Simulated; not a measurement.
# Sn3As4: the cost of one run

Method: DFT PBE, scalar-relativistic, plane waves, PAW.

1 further run of the same task is left out (set aside as unsound or not needed).

## (1) The starting structure

Symmetry: P-43m, No. 215, cubic system. The conventional cell has a = 5.819 Å, b = 5.819 Å, c = 5.819 Å, α = 90.00°, β = 90.00°, γ = 90.00°. Sn (site symmetry -42m) is surrounded by 4 As at 2.66 Å. As (site symmetry 3m) is surrounded by 3 Sn at 2.66 Å.

Structure file:

```
CELL_PARAMETERS angstrom
5.81920 0.00000 0.00000
0.00000 5.81920 0.00000
0.00000 0.00000 5.81920
ATOMIC_POSITIONS crystal
Sn 0.00000 0.00000 0.50000
Sn 0.50000 0.00000 0.00000
Sn 0.00000 0.50000 0.00000
As 0.28429 0.71571 0.28429
As 0.71571 0.28429 0.28429
As 0.28429 0.28429 0.71571
As 0.71571 0.71571 0.71571
```

The structure comes from the Materials Project (structure only).

## (2) One atom moved

The change: atom 3 (Sn) moved by 0.23 Å.

The input, input.yaml:

```yaml
crystal:
  lattice:
    - [5.8191992467, 0.0, 0.0]
    - [0.0, 5.8191992467, 0.0]
    - [0.0, 0.0, 5.8191992467]
  atoms:
    - { symbol: Sn, position: [0.0, 0.0, 0.5] }
    - { symbol: Sn, position: [0.5, 0.0, 0.0] }
    - { symbol: Sn, position: [0.0, 0.5386651136, 0.0] }
    - { symbol: As, position: [0.2842946, 0.7157054, 0.2842946] }
    - { symbol: As, position: [0.7157054, 0.2842946, 0.2842946] }
    - { symbol: As, position: [0.2842946, 0.2842946, 0.7157054] }
    - { symbol: As, position: [0.7157054, 0.7157054, 0.7157054] }
basis:
  ecutwfc: 420
kpoints:
  mp_grid: { grid: [6, 6, 6] }
hamiltonian:
  xc: pbe
scf:
  occupations: { method: gaussian, width: 0.05 }
output:
  forces: true
  stress: true
  eigenvalues: true
  populations: true
```

On the command line:

```console
dft run input.yaml --threads 1 --pin off --max-ram 2560MiB --backend cpu --events-out ev --progress --plain --runs-dir out
```

Q: Estimate wall time and peak memory on 1 thread of Intel Xeon Platinum 8259CL at 2.50GHz (Skylake/Cascade Lake), shared host.

About 64 s, with a peak of 0.74 GiB.
